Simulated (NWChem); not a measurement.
CBr3F; SMILES FC(Br)(Br)Br

Computed with NWChem. Pople sets run with spherical d functions. Coordinates come from a PBE0/def2-SVP optimisation.

Question: Order these by “dipole (D)”, lowest first: B3LYP/6-31G*; B3LYP/aug-cc-pVTZ; B3LYP/def2-SVPD; B3LYP/STO-3G.

Answer: B3LYP/6-31G* (0.28), B3LYP/aug-cc-pVTZ (0.42), B3LYP/def2-SVPD (0.48), B3LYP/STO-3G (0.59)
